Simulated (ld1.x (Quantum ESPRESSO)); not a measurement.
**Pseudopotential generation for Dy: PAW, PBE**

Task: generate the file, and judge it by its errors in other configurations, its logarithmic derivatives, its ghosts and its cutoff.

Method: ld1.x (Quantum ESPRESSO) 7.5, PBE, scalar-relativistic.

## (1) The design

Typed settings, in words:

```json
{
  "element": "dysprosium (Dy, Z = 66)",
  "type": "PAW",
  "frozen core": "[Kr] 4d10",
  "valence charge": "20",
  "reference configuration": "4f10 5s2 5p6 5d0 6s2 6p0",
  "partial waves": "5s (bound): rcut 1.70, rcutus 1.90 bohr; 6s (bound): rcut 1.70, rcutus 1.90 bohr; 5p (bound): rcut 2.65, rcutus 2.85 bohr; 6p (bound, empty): rcut 2.65, rcutus 2.85 bohr; 5d (bound, empty): rcut 2.45, rcutus 2.85 bohr; 5d channel at 0.55 Ry: rcut 2.45, rcutus 2.85 bohr; 4f (bound): rcut 0.80, rcutus 0.90 bohr; 4f channel at 0.35 Ry: rcut 0.80, rcutus 0.90 bohr",
  "local potential": "all-electron potential smoothed inside 0.75 bohr (lloc = -1)",
  "core correction": "not asked for",
  "augmentation charge": "BESSEL, radius 0.55 bohr"
}
```

The outer shells as boxes (Hund's rule for the drawing; the calculation is spin-unpolarised):

```
[Kr] core
4d [↑↓][↑↓][↑↓][↑↓][↑↓]
4f [↑↓][↑↓][↑↓][↑ ][↑ ][↑ ][↑ ]
5s [↑↓]
5p [↑↓][↑↓][↑↓]
5d [  ][  ][  ][  ][  ]
6s [↑↓]
6p [  ][  ][  ]
```

## (2) The generation run

Dy.in

```
 &input
   title='Dy', zed=66., rel=1, dft='PBE', iswitch=3,
   config='[Xe] 4f10 5d0 6s2 6p0',
   nld=4, rlderiv=3.10, eminld=-6.0, emaxld=5.0, deld=0.02
 /
 &inputp
   pseudotype=3, lpaw=.true., tm=.true., lloc=-1, rcloc=0.75,
   nlcc=.false.,
   which_augfun='BESSEL', rmatch_augfun=0.55,
   file_pseudopw='Dy.UPF', file_wfcaegen='ae.wfc', file_wfcncgen='nc.wfc', file_beta='beta', file_chi='chi', file_wfcusgen='us.wfc'
 /
8
5S  1  0   2.00   0.00  1.70  1.90  0.0
6S  2  0   2.00   0.00  1.70  1.90  0.0
5P  2  1   6.00   0.00  2.65  2.85  0.0
6P  3  1   0.00   0.00  2.65  2.85  0.0
5D  3  2   0.00   0.00  2.45  2.85  0.0
5D  3  2   0.00   0.55  2.45  2.85  0.0
4F  4  3  10.00   0.00  0.80  0.90  0.0
4F  4  3   0.00   0.35  0.80  0.90  0.0
 &test
   configts(1)='4f10 5s2 5p6 5d0 6s2 6p0'
 /
```

Launch:

```console
$ ld1.x < Dy.in > Dy.out
```

What the program wrote to Dy.out (without the banner and most projector matrices):

```text
     Program LD1 v.7.5
     --------------------------- All-electron run ----------------------------

     Dy
     scalar relativistic calculation

     atomic number is 66.00
     dft =PBE   lsd =0 sic =0 latt =0  beta=0.20 tr2=1.0E-14
     Exchange-correlation= PBE
                           (   1   4   3   4   0   0   0)
     mesh =1265 r(mesh) = 100.51885 a.u. xmin = -7.00 dx = 0.01250
     1 Ry =  13.60569312 eV, c = 137.03599908

     n l     nl                  e(Ry)          e(Ha)          e(eV)
     1 0     1S 1( 2.00)     -3944.1473     -1972.0737    -53662.8578
     2 0     2S 1( 2.00)      -656.7874      -328.3937     -8936.0482
     2 1     2P 1( 6.00)      -582.7096      -291.3548     -7928.1676
     3 0     3S 1( 2.00)      -146.1942       -73.0971     -1989.0740
     3 1     3P 1( 6.00)      -123.4577       -61.7288     -1679.7271
     4 0     4S 1( 2.00)       -28.9153       -14.4576      -393.4120
     4 1     4P 1( 6.00)       -21.4321       -10.7160      -291.5981
     3 2     3D 1(10.00)       -94.2416       -47.1208     -1282.2229
     5 0     5S 1( 2.00)        -3.5954        -1.7977       -48.9178
     5 1     5P 1( 6.00)        -1.8631        -0.9315       -25.3485
     4 2     4D 1(10.00)       -11.2462        -5.6231      -153.0128
     4 3     4F 1(10.00)        -0.2284        -0.1142        -3.1081
     5 2     5D 1( 0.00)        -0.0860        -0.0430        -1.1706
     6 0     6S 1( 2.00)        -0.2753        -0.1377        -3.7460
     6 1     6P 1( 0.00)        -0.0852        -0.0426        -1.1592

     final scf error:  4.5E-15 reached in  29 iterations

     Etot =  -24314.518395 Ry,  -12157.259197 Ha, -330815.875713 eV

     Ekin =   26234.785417 Ry,   13117.392708 Ha,  356942.439526 eV
     Encl =  -59505.737388 Ry,  -29752.868694 Ha, -809616.801953 eV
     Eh   =    9482.429443 Ry,    4741.214722 Ha,  129015.025066 eV
     Exc  =    -525.995867 Ry,    -262.997934 Ha,   -7156.538353 eV

     normalization and overlap integrals

     s(1S/1S) =  1.000000  <r> =   0.0211  <r2> =    0.0006  r(max) =   0.0134
     s(2S/2S) =  1.000000  <r> =   0.0898  <r2> =    0.0095  r(max) =   0.0760
     s(2P/2P) =  1.000000  <r> =   0.0795  <r2> =    0.0077  r(max) =   0.0614
     s(3S/3S) =  1.000000  <r> =   0.2345  <r2> =    0.0628  r(max) =   0.2145
     s(3P/3P) =  1.000000  <r> =   0.2334  <r2> =    0.0631  r(max) =   0.2118
     s(4S/4S) =  1.000000  <r> =   0.5299  <r2> =    0.3169  r(max) =   0.4955
     s(4P/4P) =  1.000000  <r> =   0.5616  <r2> =    0.3588  r(max) =   0.5145
     s(3D/3D) =  1.000000  <r> =   0.2121  <r2> =    0.0528  r(max) =   0.1734
     s(5S/5S) =  1.000000  <r> =   1.3013  <r2> =    1.9082  r(max) =   1.1593
     s(5P/5P) =  1.000000  <r> =   1.5468  <r2> =    2.7304  r(max) =   1.3302
     s(4D/4D) =  1.000000  <r> =   0.6098  <r2> =    0.4317  r(max) =   0.5341
     s(4F/4F) =  1.000000  <r> =   0.8818  <r2> =    1.0934  r(max) =   0.5408
     s(5D/5D) =  1.000000  <r> =   3.5232  <r2> =   16.1394  r(max) =   2.1124
     s(6S/6S) =  1.000000  <r> =   4.1141  <r2> =   19.3101  r(max) =   3.4828
     s(6P/6P) =  1.000000  <r> =   5.9474  <r2> =   40.9488  r(max) =   4.8203

     ------------------------ End of All-electron run ------------------------

     --------------------- Generating PAW atomic setup --------------------

      Generating local potential from pseudized AE potential:
      Matching radius rcloc =   0.7500

      Local pseudo, rcloc= 0.749 Estimated cut-off energy=    44.17 Ry

      Computing core charge for PAW:

       r > 0.75 : true rho core
       r < 0.75 : rho core = a sin(br)/r    a=  53.90  b=   3.49

      Integrated core pseudo-charge :  15.86
      Wfc-us  5S rcutus= 1.888  Estimated cut-off energy=    15.02 Ry
      Wfc-us  6S rcutus= 1.888  Estimated cut-off energy=    29.09 Ry
      Wfc-us  5P rcutus= 2.816  Estimated cut-off energy=    10.98 Ry
      Wfc-us  6P rcutus= 2.816  Estimated cut-off energy=    20.61 Ry
      Wfc-us  5D rcutus= 2.816  Estimated cut-off energy=    14.20 Ry
      Wfc-us  5D rcutus= 2.816  Estimated cut-off energy=    17.55 Ry
      Wfc-us  4F rcutus= 0.892  Estimated cut-off energy=   196.45 Ry
      Wfc-us  4F rcutus= 0.892  Estimated cut-off energy=   199.20 Ry

     Required augmentation: BESSEL   radius:    0.550000
     Suggested rho cutoff for augmentation: 502.78 Ry

     Estimated PAW energy = -777.124674 Ryd

     The PAW screened D coefficients
    28.82804    10.20194     0.00000     0.00000     0.00000     0.00000
     0.00000     0.00000
    10.20194     3.63459     0.00000     0.00000     0.00000     0.00000
     0.00000     0.00000
     0.00000     0.00000     0.30038     1.77317     0.00000     0.00000
     0.00000     0.00000
     0.00000     0.00000     1.77317     1.75296     0.00000     0.00000
     0.00000     0.00000
     0.00000     0.00000     0.00000     0.00000     0.10150     0.12082
     0.00000     0.00000
     0.00000     0.00000     0.00000     0.00000     0.12082     0.14265
     0.00000     0.00000
     0.00000     0.00000     0.00000     0.00000     0.00000     0.00000
    -2.61825    -1.62796
     0.00000     0.00000     0.00000     0.00000     0.00000     0.00000
    -1.62796    -1.01001

     The PAW descreened D coefficients (US)
   -45.18662   -15.03191     0.00000     0.00000     0.00000     0.00000
     0.00000     0.00000
   -15.03191    -5.12975     0.00000     0.00000     0.00000     0.00000
     0.00000     0.00000
     0.00000     0.00000    43.81334   -16.44005     0.00000     0.00000
     0.00000     0.00000
     0.00000     0.00000   -16.44005   -19.99087     0.00000     0.00000
     0.00000     0.00000
     0.00000     0.00000     0.00000     0.00000     6.30083     6.35160
     0.00000     0.00000
     0.00000     0.00000     0.00000     0.00000     6.35160     6.32970
     0.00000     0.00000
     0.00000     0.00000     0.00000     0.00000     0.00000     0.00000
    23.78629    15.39357
     0.00000     0.00000     0.00000     0.00000     0.00000     0.00000
    15.39357     9.97241

     ------------------- End of pseudopotential generation -------------------

     [... the all-electron block is printed once more ...]


     Computing logarithmic derivative in   3.09292
     Computing logarithmic derivative in   3.09292
     Computing the partial wave expansion
     R is outside the sphere for l=    0 j= 0.00
     R is outside the sphere for l=    0 j= 0.00
     R is outside the sphere for l=    1 j= 0.00
     R is outside the sphere for l=    1 j= 0.00
     R is outside the sphere for l=    2 j= 0.00
     R is outside the sphere for l=    2 j= 0.00
     R is outside the sphere for l=    3 j= 0.00
     R is outside the sphere for l=    3 j= 0.00

     ---------------------- Testing the pseudopotential ----------------------

     Dy
     scalar relativistic calculation

     atomic number is 66.00   valence charge is 20.00
     dft = SLA  PW   PBX  PBC   lsd =0 sic =0 latt =0  beta=0.20 tr2=1.0E-14
     mesh =1265 r(mesh) = 100.51885 xmin = -7.00 dx = 0.01250

     n l     nl             e AE (Ry)        e PS (Ry)    De AE-PS (Ry)
     4 3     4F   1(10.00)       -0.22844       -0.22855        0.00011
     1 0     5S   1( 2.00)       -3.59539       -3.59551        0.00012
     2 1     5P   1( 6.00)       -1.86308       -1.86320        0.00012
     3 2     5D   1( 0.00)       -0.08603       -0.08611        0.00007
     2 0     6S   1( 2.00)       -0.27532       -0.27537        0.00005
     3 1     6P   1( 0.00)       -0.08520       -0.08524        0.00003

     eps = 1.6E-15  iter = 18

     Etot =  -24314.518395 Ry,  -12157.259197 Ha, -330815.875713 eV
     Etotps =  -777.123990 Ry,    -388.561995 Ha,  -10573.310524 eV

     Ekin =     561.970644 Ry,     280.985322 Ha,    7646.000122 eV
     Encl =   -1096.577323 Ry,    -548.288661 Ha,  -14919.694538 eV
     Ehrt =     283.478197 Ry,     141.739099 Ha,    3856.917357 eV
     Ecxc =    -525.995508 Ry,    -262.997754 Ha,   -7156.533464 eV

     ---------------------- End of pseudopotential test ----------------------
```

Run time: 1.9 s. Hardware: 1 thread of Neoverse-V2, shared host. This counts the later configuration tests of the new file too.

Partial waves on a coarse radial grid (AE all-electron, PS pseudo):

```
r (bohr)   4f AE   4f PS    5d AE   5d PS
   0.143  0.2134  0.0138   0.1322  0.0008
   0.285  0.7290  0.1668  -0.0623  0.0059
   0.428  1.0288  0.5398  -0.2018  0.0191
   0.570  1.0808  0.9000  -0.1679  0.0429
   0.713  1.0077  0.9941  -0.0480  0.0788
   0.855  0.8941  0.8943   0.0878  0.1255
   0.998  0.7760  0.7760   0.2111  0.1816
   1.140  0.6688  0.6688   0.3108  0.2430
   1.283  0.5745  0.5745   0.3877  0.3064
   1.425  0.4943  0.4943   0.4436  0.3666
   1.568  0.4256  0.4256   0.4827  0.4205
   1.710  0.3679  0.3679   0.5082  0.4643
   1.853  0.3187  0.3187   0.5235  0.4970
   1.995  0.2774  0.2774   0.5308  0.5179
   2.138  0.2421  0.2421   0.5325  0.5281
   2.280  0.2123  0.2123   0.5300  0.5297
   2.423  0.1868  0.1868   0.5244  0.5252
   2.565  0.1651  0.1651   0.5167  0.5172
   2.708  0.1463  0.1463   0.5076  0.5077
   2.850  0.1303  0.1303   0.4976  0.4976
   2.992  0.1164  0.1164   0.4870  0.4870
   3.135  0.1043  0.1043   0.4759  0.4759
   3.278  0.0937  0.0937   0.4647  0.4647
   3.420  0.0845  0.0845   0.4533  0.4533
   3.563  0.0764  0.0764   0.4417  0.4417
   3.705  0.0692  0.0692   0.4301  0.4301
```

## (3) Configuration tests

Dy.test.in

```
 &input
   title='Dy', zed=66., rel=1, dft='PBE', iswitch=2,
   config='[Xe] 4f10 5d0 6s2 6p0'
 /
 &test
   file_pseudo='Dy.UPF', nconf=8,
   configts(1)='4f10 5s2 5p6 5d0 6s2 6p0',
   configts(2)='4f10 5s2 5p6 5d0 6s1 6p0',
   configts(3)='4f10 5s2 5p6 5d0 6s0 6p0',
   configts(4)='4f9 5s2 5p6 5d0 6s0 6p0',
   configts(5)='4f10 5s2 5p6 5d0 6s0 6p1',
   configts(6)='4f9 5s2 5p6 5d1 6s2 6p0',
   configts(7)='4f10 5s2 5p5 5d0 6s2 6p0',
   configts(8)='4f10 5s1 5p6 5d0 6s2 6p0'
 /
```

Launch:

```console
$ ld1.x < Dy.test.in > Dy.test.out
```

Dy.test.out, the pseudopotential blocks:

```text
     ---------------------- Testing the pseudopotential ----------------------

     Dy
     scalar relativistic calculation

     atomic number is 66.00   valence charge is 20.00
     dft =SLA  PW   PBX  PBC   lsd =0 sic =0 latt =0  beta=0.20 tr2=1.0E-14
     mesh =1265 r(mesh) = 100.51885 xmin = -7.00 dx = 0.01250

     n l     nl             e AE (Ry)        e PS (Ry)    De AE-PS (Ry)
     4 3     4F   1(10.00)       -0.22844       -0.22855        0.00011
     1 0     5S   1( 2.00)       -3.59539       -3.59551        0.00012
     2 1     5P   1( 6.00)       -1.86308       -1.86320        0.00012
     3 2     5D   1( 0.00)       -0.08603       -0.08611        0.00007
     2 0     6S   1( 2.00)       -0.27532       -0.27537        0.00005
     3 1     6P   1( 0.00)       -0.08520       -0.08524        0.00003

     eps = 1.6E-15  iter = 18

     Etot =  -24314.518395 Ry,  -12157.259197 Ha, -330815.875713 eV
     Etotps =  -777.123990 Ry,    -388.561995 Ha,  -10573.310524 eV

     Ekin =     561.970644 Ry,     280.985322 Ha,    7646.000122 eV
     Encl =   -1096.577323 Ry,    -548.288661 Ha,  -14919.694539 eV
     Ehrt =     283.478197 Ry,     141.739099 Ha,    3856.917357 eV
     Ecxc =    -525.995508 Ry,    -262.997754 Ha,   -7156.533464 eV

     ---------------------- End of pseudopotential test ----------------------

     ---------------------- Testing the pseudopotential ----------------------

     Dy
     scalar relativistic calculation

     atomic number is 66.00   valence charge is 20.00
     dft =SLA  PW   PBX  PBC   lsd =0 sic =0 latt =0  beta=0.20 tr2=1.0E-14
     mesh =1265 r(mesh) = 100.51885 xmin = -7.00 dx = 0.01250

     n l     nl             e AE (Ry)        e PS (Ry)    De AE-PS (Ry)
     4 3     4F   1(10.00)       -0.70108       -0.70220        0.00112
     1 0     5S   1( 2.00)       -4.07295       -4.07327        0.00032
     2 1     5P   1( 6.00)       -2.33947       -2.34025        0.00078
     3 2     5D   1( 0.00)       -0.50446       -0.50457        0.00011
     2 0     6S   1( 1.00)       -0.65008       -0.65000       -0.00008
     3 1     6P   1( 0.00)       -0.39881       -0.39819       -0.00062

     eps = 1.1E-15  iter = 23

     Etot =  -24314.060091 Ry,  -12157.030046 Ha, -330809.640177 eV
     Etotps =  -776.665454 Ry,    -388.332727 Ha,  -10567.071826 eV
     dEtot_ae =       0.458303 Ry
     dEtot_ps =       0.458536 Ry,   Delta E=      -0.000232 Ry

     Ekin =     561.381148 Ry,     280.690574 Ha,    7637.979619 eV
     Encl =   -1086.608351 Ry,    -543.304176 Ha,  -14784.059771 eV
     Ehrt =     274.274127 Ry,     137.137064 Ha,    3731.689609 eV
     Ecxc =    -525.712378 Ry,    -262.856189 Ha,   -7152.681282 eV

     ---------------------- End of pseudopotential test ----------------------

     ---------------------- Testing the pseudopotential ----------------------

     Dy
     scalar relativistic calculation

     atomic number is 66.00   valence charge is 20.00
     dft =SLA  PW   PBX  PBC   lsd =0 sic =0 latt =0  beta=0.20 tr2=1.0E-14
     mesh =1265 r(mesh) = 100.51885 xmin = -7.00 dx = 0.01250

     n l     nl             e AE (Ry)        e PS (Ry)    De AE-PS (Ry)
     4 3     4F   1(10.00)       -1.25505       -1.26139        0.00633  !
     1 0     5S   1( 2.00)       -4.63290       -4.63571        0.00282
     2 1     5P   1( 6.00)       -2.89505       -2.89961        0.00456
     3 2     5D   1( 0.00)       -0.99648       -0.99767        0.00120
     2 0     6S   1( 0.00)       -1.06688       -1.06678       -0.00010
     3 1     6P   1( 0.00)       -0.74504       -0.73940       -0.00563  !

     eps = 3.6E-15  iter = 46

     Etot =  -24313.202567 Ry,  -12156.601283 Ha, -330797.972961 eV
     Etotps =  -775.807587 Ry,    -387.903793 Ha,  -10555.399948 eV
     dEtot_ae =       1.315828 Ry
     dEtot_ps =       1.316403 Ry,   Delta E=      -0.000575 Ry

     Ekin =     560.009881 Ry,     280.004941 Ha,    7619.322592 eV
     Encl =   -1074.314726 Ry,    -537.157363 Ha,  -14616.796480 eV
     Ehrt =     263.905094 Ry,     131.952547 Ha,    3590.611727 eV
     Ecxc =    -525.407836 Ry,    -262.703918 Ha,   -7148.537787 eV

     ---------------------- End of pseudopotential test ----------------------
```

5 tests gave no usable energy difference (4f9 5s2 5p6 5d0 6s0 6p0; 4f10 5s2 5p6 5d0 6s0 6p1; 4f9 5s2 5p6 5d1 6s2 6p0; 4f10 5s2 5p5 5d0 6s2 6p0; others); the test run stopped with "negative rho".

The tests as a table, with energies relative to 4f10 5s2 5p6 5d0 6s2 6p0.

| valence configuration | charge | ΔE all-electron (eV) | error AE − PS (meV) |
| --- | --- | --- | --- |
| 4f10 5s2 5p6 5d0 6s1 6p0 | +1 | 6.236 | -3.2 |
| 4f10 5s2 5p6 5d0 6s0 6p0 | +2 | 17.903 | -7.8 |

## (4) Scattering by logarithmic derivatives

Taken from the files of the generation run. The phase is arctan(r·u′/u) with u = r·R, unwrapped, with energies in Ry. A pole is an energy at which the radial function vanishes at the test radius. The pseudo phase is shifted by a multiple of π to meet the all-electron one at the reference energy. Levels narrower than the energy grid can be missing from the poles. Left out: s, p, where the overlap operator is not positive , so their phases aren't trusted. The last column is the largest difference on the grid between −1 and +1 Ry.

```tsv
channel	radius (bohr)	reference (Ry)	poles AE	poles PS	window around the reference with phases within 0.05 rad (Ry)	largest difference near zero (rad)
d	3.09	-0.09	0.59	-4.52, 0.59	-4.5 to 2.6	0.000
f	3.09	-0.23	-0.20, 3.20	-0.20, 3.19	the whole range	0.001
```

Phases (rad) along the scan:

```
E (Ry)    f AE    f PS    d AE    d PS
 -6.00   1.446   1.446   1.438   4.579
 -5.48   1.440   1.440   1.431   4.572
 -4.96   1.434   1.434   1.424   4.564
 -4.44   1.428   1.428   1.416   1.422
 -3.92   1.420   1.420   1.405   1.406
 -3.40   1.411   1.411   1.392   1.393
 -2.88   1.399   1.399   1.376   1.376
 -2.36   1.385   1.385   1.354   1.354
 -1.84   1.367   1.367   1.321   1.321
 -1.32   1.343   1.343   1.265   1.265
 -0.80   1.303   1.303   1.141   1.141
 -0.28   1.007   1.006   0.504   0.504
  0.24  -1.923  -1.923  -1.347  -1.347
  0.76  -2.112  -2.112  -1.631  -1.631
  1.28  -2.740  -2.741  -1.768  -1.769
  1.80  -4.080  -4.081  -1.946  -1.947
  2.32  -4.502  -4.502  -2.455  -2.474
  2.84  -4.650  -4.651  -3.892  -3.932
  3.36  -4.737  -4.737  -4.401  -4.419
  3.88  -4.811  -4.812  -4.556  -4.569
  4.40  -4.906  -4.908  -4.633  -4.645
  4.92  -5.103  -5.111  -4.682  -4.696
```

## (5) Cutoff and ghost test in a Bessel basis

This step uses the generator's waves and projectors in a separate script. Basis: spherical Bessel functions vanishing at 20 bohr, q² up to the cutoff; potential fixed at the reference.

No cutoffs are read. The overlap operator is not positive in s, p (lowest eigenvalue -1.575), so the test is not defined there. Ghost test: ghost state, bound below the all-electron valence or empty levels of the same l: d at -60.9 eV (s, p not tested).

## (6) Outcome

```
                                                quantity                                                      value
                                                 cutoffs                                             not determined
                                            bound ghosts                                             d at -60.85 eV
                            largest test error (AE − PS)  -7.8 meV, for 4f10 5s2 5p6 5d0 6s0 6p0 (5 tests unsolved)
largest phase difference near zero energy, channels read                                                  0.001 rad
         lowest eigenvalue of the overlap (Bessel basis)                                                 -1.575 (p)
```

In words: A bound ghost (d) makes it unfit for use: electrons can fall into a state that the atom doesn't have. The overlap operator is not positive definite in s, p, so a plane-wave run would break down once the basis is large enough. By total energies transferability is good where solved: the largest error is 7.8 meV on 17.9 eV, for 4f10 5s2 5p6 5d0 6s0 6p0. Atomic tests can pass in spite of a ghost, since they solve only for the levels asked. The test run broke off, so later configurations gave nothing; the verdict rests on few tests. No cutoffs are read. Near zero energy the phases of the channels with partial waves that could be evaluated agree within 0.001 rad. The pseudo curves have a pole with no partner nearby in the atom's: d at -4.52 Ry. These are tests on the free atom; a crystal test is still owed.
